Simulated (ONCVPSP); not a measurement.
**Pseudopotential generation for Ni: ONCV, PBE**

Aim: build the potential from the settings below, then test how well it stands in for the atom: other configurations, scattering, ghost states and the plane-wave cutoff that it needs.

The numbers are computed with ONCVPSP 4.0.1.1 (patched build) (PBE, scalar-relativistic, spin-unpolarised reference atom).

**1. Settings**

The settings as typed:

| Quantity | Value |
| --- | --- |
| element | nickel (Ni, Z = 28) |
| type | optimised norm-conserving Vanderbilt (ONCV) |
| frozen core | [Ne] |
| valence charge | 18 |
| reference configuration | 3s2 3p6 3d8 4s2 |
| partial waves | 3s+4s: rc 1.10 bohr, ncon 5, nbas 9, qcut 12.7 1/bohr, 2 projectors; 3p: rc 0.70 bohr, ncon 4, nbas 7, qcut 10.6 1/bohr, 1 projector; 3d: rc 1.35 bohr, ncon 4, nbas 8, qcut 13.2 1/bohr, 1 projector |
| local potential | polynomial inside 0.55 bohr (lpopt 5, dvloc0 2 Ha) |
| core correction | not asked for |

An earlier all-electron run gives the scale for the radii.

All-electron outer shells of the reference configuration (PBE, scalar-relativistic, ld1.x):

```tsv
shell	level (eV)	outermost node (bohr)	outermost maximum (bohr)
2p	-844.68	–	0.16
3s	-111.06	0.30	0.64
3p	-71.39	0.27	0.65
3d	-8.87	–	0.63
4s	-5.64	0.92	2.24
4p	-1.22	1.00	3.17
```

**2. Generation**

File Ni.dat:

```
# ATOM AND REFERENCE CONFIGURATION
# atsym  z   nc   nv     iexc    psfile
  Ni 28.00    3    4        4      upf
#
#   n    l    f
    1    0    2.00
    2    0    2.00
    2    1    6.00
    3    0    2.00
    3    1    6.00
    3    2    8.00
    4    0    2.00
#
# PSEUDOPOTENTIAL AND OPTIMIZATION
# lmax
    2
#
#   l,   rc,      ep,       ncon, nbas, qcut
    0    1.10    0.00    5    9   12.70
    1    0.70    0.00    4    7   10.60
    2    1.35    0.00    4    8   13.20
#
# LOCAL POTENTIAL
# lloc, lpopt,  rc(5),   dvloc0
    4    5    0.55    2.00
#
# VANDERBILT-KLEINMAN-BYLANDER PROJECTORs
# l, nproj, debl
    0    2    3.90
    1    1    3.80
    2    1    2.20
#
# MODEL CORE CHARGE
# icmod, fcfact, rcfact
    0    0.00    0.00
#
# LOG DERIVATIVE ANALYSIS
# epsh1, epsh2, depsh
   -6.00    5.00    0.04
#
# OUTPUT GRID
# rlmax, drl
    6.00    0.01
#
# TEST CONFIGURATIONS
# ncnf
    4
# nvcnf
#   n    l    f
    4
    3    0    2.00
    3    1    6.00
    3    2    8.00
    4    0    1.00
#
    4
    3    0    2.00
    3    1    6.00
    3    2    8.00
    4    0    0.00
#
    4
    3    0    2.00
    3    1    6.00
    3    2    7.00
    4    0    0.00
#
    4
    3    0    2.00
    3    1    6.00
    3    2    9.00
    4    0    1.00
#
```

Launch:

```console
$ oncvpsp.x < Ni.dat > Ni.out
```

Output in Ni.out (without the consistency checks and plot data):

```text
ONCVPSP  (Optimized Norm-Conservinng Vanderbilt PSeudopotential)
scalar-relativistic version 4.0.1.1, modified

#   n    l    f        energy (Ha)
    1    0    2.00    -3.0179302E+02
    2    0    2.00    -3.6081658E+01
    2    1    6.00    -3.1041524E+01
    3    0    2.00    -4.0813551E+00
    3    1    6.00    -2.6234603E+00
    3    2    8.00    -3.2611809E-01
    4    0    2.00    -2.0737762E-01

Reference configufation results
  iterations    31
  all-electron total energy (Ha)   -1.52053716D+03

Begin loop to  construct optimized pseudo wave functions
and semi-local pseudopoentials for all angular momenta

Calculating optimized projector #   1

 for l=   0

    Fraction of norm inside rc  0.897007
    Optimizing pswf for qcut=  12.69 a_B^-1,  ecut=  80.48 Ha
    Residual kinetic energy error=  3.60D-06 Ha

    Energy error per electron        Cutoff
         Ha          eV             Ha
         0.01000     0.27211       46.85
         0.00100     0.02721       59.17
         0.00010     0.00272       68.42
         0.00001     0.00027       76.26

Calculating optimized projector #   2

 for l=   0

    Fraction of norm inside rc  0.029163
    Optimizing pswf for qcut=  12.69 a_B^-1,  ecut=  80.48 Ha
    Residual kinetic energy error=  6.42D-07 Ha

    Energy error per electron        Cutoff
         Ha          eV             Ha
         0.01000     0.27211       31.40
         0.00100     0.02721       48.31
         0.00010     0.00272       61.00
         0.00001     0.00027       70.72

Calculating optimized projector #   1

 for l=   1

    Fraction of norm inside rc  0.451575
    Optimizing pswf for qcut=  10.59 a_B^-1,  ecut=  56.07 Ha
    Residual kinetic energy error=  4.23D-03 Ha

    Energy error per electron        Cutoff
         Ha          eV             Ha
         0.01000     0.27211       31.42
         0.00100     0.02721      138.89
         0.00010     0.00272      276.03
         0.00001     0.00027      319.03

Calculating optimized projector #   1

 for l=   2

    Fraction of norm inside rc  0.784696
    Optimizing pswf for qcut=  13.20 a_B^-1,  ecut=  87.16 Ha
    Residual kinetic energy error=  2.98D-07 Ha

    Energy error per electron        Cutoff
         Ha          eV             Ha
         0.01000     0.27211       51.85
         0.00100     0.02721       61.91
         0.00010     0.00272       70.06
         0.00001     0.00027       76.67

Construct Vanderbilt / Kleinmman-Bylander projectors

B matrix Hermiticity error, ll=   0
   1   2    4.2450E-04

  Orthonormal projector coefficients  3.3551E+01  3.6345E+00

Pseudoatom total energy -167.258452

Diagnostic tests using Vanderbilt-Kleinman-Bylander pseudopotentials
  1 or more projectors used as specified by nproj input data

   l    rcore       rmatch      e in        delta e   norm test  slope test

   0   1.1027788   1.1362616  -4.0813551   0.0000002   1.0002090   1.0002087
   0   1.1027788   1.1362616  -0.2073776   0.0000087   1.0000761   1.0000638

   1   0.7041090   0.7254872  -2.6234603  -0.0000919   1.0000013   1.0001258

   2   1.3515116   1.3925464  -0.3261181  -0.0000032   0.9999975   1.0000092

 Testing for bound ghosts
   n   l    E NL Schr. Eq   E Basis Diag.   E Cutoff

   1   0       -4.081355       -4.081341    287.67
   2   0       -0.207369        0.079357    287.67

   2   1       -2.623552       -2.602142    309.31

   3   2       -0.326121       -0.322982    141.44

 Testing for highly-localized positive-energy ghosts
       l    <radius>/rc     E Basis Diag.   E Cutoff

       0        0.651037       18.599276    287.67  WARNING - GHOST(+)

Test configuration 0

   n   l     f        eae           eps        diff
   1   0  2.0000 -301.79302479
   2   0  2.0000  -36.08165790
   2   1  6.0000  -31.04152425
   3   0  2.0000   -4.08135507   -4.08135492    1.51D-07
   3   1  6.0000   -2.62346029   -2.62355223   -9.19D-05
   3   2  8.0000   -0.32611809   -0.32612130   -3.21D-06
   4   0  2.0000   -0.20737762   -0.20736891    8.71D-06

    Total energies and differences
      AE_ref= -1.52053716D+03  AE_tst= -1.52053716D+03  dif=  0.00D+00
      PS_ref= -1.67258452D+02  PS_tst= -1.67258452D+02  dif=  2.84D-14
      PSP excitation error= -2.84D-14

Test configuration 1

   n   l     f        eae           eps        diff
   1   0  2.0000 -302.12970706
   2   0  2.0000  -36.41105929
   2   1  6.0000  -31.37153017
   3   0  2.0000   -4.41610021   -4.41592959    1.71D-04
   3   1  6.0000   -2.95872329   -2.95858530    1.38D-04
   3   2  8.0000   -0.65871516   -0.65895645   -2.41D-04
   4   0  1.0000   -0.48450941   -0.48440746    1.02D-04

    Total energies and differences
      AE_ref= -1.52053716D+03  AE_tst= -1.52019455D+03  dif=  3.43D-01
      PS_ref= -1.67258452D+02  PS_tst= -1.66915853D+02  dif=  3.43D-01
      PSP excitation error=  1.26D-05

Test configuration 2

   n   l     f        eae           eps        diff
   1   0  2.0000 -302.52322818
   2   0  2.0000  -36.79354193
   2   1  6.0000  -31.75492161
   3   0  2.0000   -4.80484065   -4.80460098    2.40D-04
   3   1  6.0000   -3.34774717   -3.34743180    3.15D-04
   3   2  8.0000   -1.04241554   -1.04308576   -6.70D-04

    Total energies and differences
      AE_ref= -1.52053716D+03  AE_tst= -1.51955692D+03  dif=  9.80D-01
      PS_ref= -1.67258452D+02  PS_tst= -1.66278344D+02  dif=  9.80D-01
      PSP excitation error=  1.34D-04

Test configuration 3

   n   l     f        eae           eps        diff
   1   0  2.0000 -303.27509033
   2   0  2.0000  -37.56643301
   2   1  6.0000  -32.52586860
   3   0  2.0000   -5.53382286   -5.53653131   -2.71D-03
   3   1  6.0000   -4.06840434   -4.07094278   -2.54D-03
   3   2  7.0000   -1.72953876   -1.72950948    2.93D-05

    Total energies and differences
      AE_ref= -1.52053716D+03  AE_tst= -1.51818005D+03  dif=  2.36D+00
      PS_ref= -1.67258452D+02  PS_tst= -1.64900804D+02  dif=  2.36D+00
      PSP excitation error= -5.33D-04

Test configuration 4

   n   l     f        eae           eps        diff
   1   0  2.0000 -301.61056432
   2   0  2.0000  -35.87778085
   2   1  6.0000  -30.83974589
   3   0  2.0000   -3.89575397   -3.89405273    1.70D-03
   3   1  6.0000   -2.44273859   -2.44103668    1.70D-03
   3   2  9.0000   -0.17070397   -0.17055356    1.50D-04
   4   0  1.0000   -0.16510629   -0.16491221    1.94D-04

    Total energies and differences
      AE_ref= -1.52053716D+03  AE_tst= -1.52059584D+03  dif= -5.87D-02
      PS_ref= -1.67258452D+02  PS_tst= -1.67317146D+02  dif= -5.87D-02
      PSP excitation error=  2.04D-05
```

Wall time 4 s (1 thread of Neoverse-N1, shared host).

All-electron and pseudo partial waves u(r) = r·R(r), from the program's wave files:

```
r (bohr)   3d AE   3d PS    3p AE   3p PS
   0.068  0.0386  0.0056  -0.4399  0.0332
   0.135  0.1769  0.0411  -0.6400  0.1295
   0.202  0.3664  0.1266  -0.4218  0.2805
   0.270  0.5570  0.2681  -0.0093  0.4674
   0.338  0.7170  0.4515   0.4146  0.6640
   0.405  0.8355  0.6475   0.7572  0.8517
   0.473  0.9167  0.8316   1.0027  1.0218
   0.540  0.9624  0.9731   1.1475  1.1471
   0.608  0.9808  1.0619   1.2136  1.2129
   0.675  0.9780  1.0934   1.2183  1.2183
   0.742  0.9602  1.0785   1.1815  1.1815
   0.810  0.9318  1.0310   1.1165  1.1165
   0.878  0.8966  0.9674   1.0356  1.0356
   0.945  0.8579  0.9015   0.9484  0.9484
   1.013  0.8167  0.8392   0.8580  0.8581
   1.080  0.7755  0.7850   0.7710  0.7710
   1.148  0.7339  0.7369   0.6869  0.6870
   1.215  0.6938  0.6944   0.6099  0.6099
   1.283  0.6546  0.6546   0.5380  0.5380
   1.350  0.6174  0.6174   0.4738  0.4738
   1.418  0.5815  0.5815   0.4152  0.4152
   1.485  0.5480  0.5480   0.3637  0.3637
   1.553  0.5157  0.5157   0.3172  0.3172
   1.620  0.4858  0.4858   0.2767  0.2767
   1.688  0.4571  0.4571   0.2405  0.2405
   1.755  0.4305  0.4305   0.2092  0.2092
```

**3. Transferability, from the output's test configurations**

Energies count from the reference configuration 3s2 3p6 3d8 4s2; the error is all-electron less pseudo.

```tsv
valence configuration	charge	ΔE all-electron (eV)	error AE − PS (meV)
3s2 3p6 3d8 4s1	+1	9.323	+0.3
3s2 3p6 3d8 4s0	+2	26.674	+3.6
3s2 3p6 3d7 4s0	+3	64.140	-15
3s2 3p6 3d9 4s1	0	-1.597	+0.6
```

**4. Logarithmic derivatives**

Taken from the files of the generation run. The phase is arctan(r·R′/R) of the radial function R, unwrapped, with energies in Ha. A pole is an energy at which the radial function vanishes at the test radius. The pseudo phase is shifted by a multiple of π to meet the all-electron one at the reference energy. Levels narrower than the energy grid can be missing from the poles. The last column is the largest difference on the grid between −0.5 and +0.5 Ha.

```tsv
channel	radius (bohr)	reference (Ha)	poles AE	poles PS	window around the reference with phases within 0.05 rad (Ha)	largest difference near zero (rad)
s	1.12	-0.21	-2.71	-2.71	the whole range	0.000
p	0.71	-2.62	none	none	the whole range	0.004
d	1.37	-0.33	0.41	0.43	below 1.9	0.006
```

Phases (rad) along the scan:

```
E (Ha)    d AE    d PS    s AE    s PS
 -5.96   1.303   1.304   0.460   0.460
 -5.40   1.285   1.286  -0.161  -0.161
 -4.84   1.264   1.264  -0.828  -0.828
 -4.28   1.236   1.237  -1.200  -1.200
 -3.72   1.200   1.202  -1.392  -1.392
 -3.16   1.151   1.153  -1.506  -1.506
 -2.60   1.076   1.079  -1.585  -1.585
 -2.04   0.945   0.951  -1.645  -1.645
 -1.48   0.659   0.668  -1.696  -1.696
 -0.92  -0.143  -0.133  -1.744  -1.744
 -0.36  -1.110  -1.109  -1.790  -1.790
  0.20  -1.489  -1.486  -1.840  -1.840
  0.76  -1.677  -1.667  -1.896  -1.896
  1.32  -1.820  -1.798  -1.962  -1.962
  1.88  -1.978  -1.930  -2.047  -2.047
  2.44  -2.209  -2.101  -2.160  -2.160
  3.00  -2.628  -2.372  -2.320  -2.320
  3.56  -3.312  -2.839  -2.554  -2.555
  4.12  -3.888  -3.458  -2.889  -2.892
  4.68  -4.192  -3.918  -3.295  -3.300
```

**5. Plane-wave cutoff and ghosts**

From the same output: the cutoffs (Ha) at which the residual kinetic energy of the hardest occupied pseudo-wave falls to 1 and 0.1 mHa per electron are 139 Ha and 276 Ha.

The program's own ghost test: no bound ghost flagged; GHOST(+) flagged for s at 506.1 eV.

Cutoff (Ha) at which the first wave of each channel reaches a given error (Ha per electron):

```
  error     s      p     d
1.0e-02  46.8   31.4  51.9
3.2e-03  53.4   62.3  57.1
1.0e-03  59.2  138.9  61.9
3.2e-04  64.1  244.6  66.3
1.0e-04  68.4  276.0  70.1
3.2e-05  72.5  298.4  73.5
1.0e-05  76.3  319.0  76.7
```

**6. Results**

| quantity | value |
| --- | --- |
| cutoffs for 1 and 0.1 mHa per electron, occupied waves | 139 Ha and 276 Ha |
| bound ghosts | none found |
| GHOST(+) flags | s at 506 eV |
| largest test error (AE − PS) | -15 meV, for 3s2 3p6 3d7 4s0 |
| largest phase difference near zero energy, channels read | 0.006 rad |

**Reading.** The worst unpolarised test, 3s2 3p6 3d7 4s0, is off by 15 meV on 64.1 eV; by total energies transferability rates as good. It counts as very hard, with 139 Ha needed at the looser tolerance. At the looser tolerance the 3p wave is the slowest; 3d needs 62 Ha. The program's ghost test flags no bound state. Near zero energy the phases of the channels with partial waves agree within 0.006 rad. The program also flags highly localised states, GHOST(+) (s). All of this concerns the isolated atom, not yet a solid.
